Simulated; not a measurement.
# GaSb: the cost of one run

Computed with an electronic-structure code (DFT PBE+D3(BJ), scalar-relativistic, plane waves, PAW, unless a step's input says otherwise).

7 further runs of the same task are left out: 7 set aside as unsound or not needed. Runs told in other sessions of the task aren't counted.

### Step 1. Starting point

It takes space group P3m1 (No. 156, trigonal). The conventional cell has a = 4.349 Å, b = 4.349 Å, c = 28.000 Å, α = 90.00°, β = 90.00°, γ = 120.00°. Around Ga (site symmetry 3m) lie 3 Sb at 2.61 Å. Around Sb (site symmetry 3m) lie 3 Ga at 2.61 Å.

Structure file:

```xyz
2
Lattice="4.3492 0.0000 0.0000 -2.1746 3.7665 0.0000 0.0000 0.0000 28.0000" Properties=species:S:1:pos:R:3 pbc="T T T"
Ga    0.0000    2.5110   14.3526
Sb    2.1746    1.2555   13.6474
```

This sheet was relaxed beforehand with the same method; its gap on the mesh is 0.94 eV.

### Step 3. The grid

Atoms count from 1 in the order of the input.

The upper layer of a bilayer is slid over the lower one; relaxed at each slide: the heights of all atoms; the origin of the map has Sb4 above Ga1.

The axes are (1) slide of the upper layer along the first cell vector, from Sb4 above Ga1: 9 values from 0.000 to 0.889, periodic; (2) slide of the upper layer along the second cell vector, from Sb4 above Ga1: 9 values from 0.000 to 0.889, periodic.

Relaxed at each point: the heights of all atoms. Points are written as (first, second).

The two vectors of the plane (Å): (4.349, 0.000, 0.000); (-2.175, 3.767, 0.000).

(The set-up runs are not shown.)

### Step 4. Point (0/9, 6/9) of the map's two axes

input.yaml

```yaml
crystal:
  lattice:
    - [4.3491655207, 0.0, 0.0]
    - [-2.1745827604, 3.7664878262, 0.0]
    - [0.0, 0.0, 18.9102906451]
  atoms:
    - { symbol: Ga, position: [0.3333333333, 0.6666666667, 0.2845499436] }
    - { symbol: Sb, position: [0.6666666667, 0.3333333333, 0.2379656709] }
    - { symbol: Ga, position: [0.6666666667, 1.0, 0.4657660972] }
    - { symbol: Sb, position: [0.3333333333, 1.3333333333, 0.423136991] }
basis:
  ecutwfc: 420
kpoints:
  mp_grid: { grid: [6, 6, 1] }
hamiltonian:
  xc: pbe
  pseudopotentials: { kind: paw, paw: { folder: soft_1 } }
  dispersion: d3bj
scf:
  occupations: { method: gaussian, width: 0.05 }
output:
  forces: true
  eigenvalues: true
relax:
  adjacent_minimum: "off"
  f_tol: 0.003
  max_steps: 20
  constraints: [{ site: 1 }, { sites: [0, 2, 3], fix: xy }]
efield:
  axis: 3
  dipole_correction: true
  ramp_width: 0.04
```

Started as:

```sh
$ dft run input.yaml --threads 1 --pin off --max-ram 3072MiB --backend cpu --events-out ev --progress --plain --runs-dir out
```

**Question.** How long does this run take on 1 thread of Arm Neoverse N1, shared host, and how much memory does it need?

About 3 min, with a peak of 0.52 GiB.
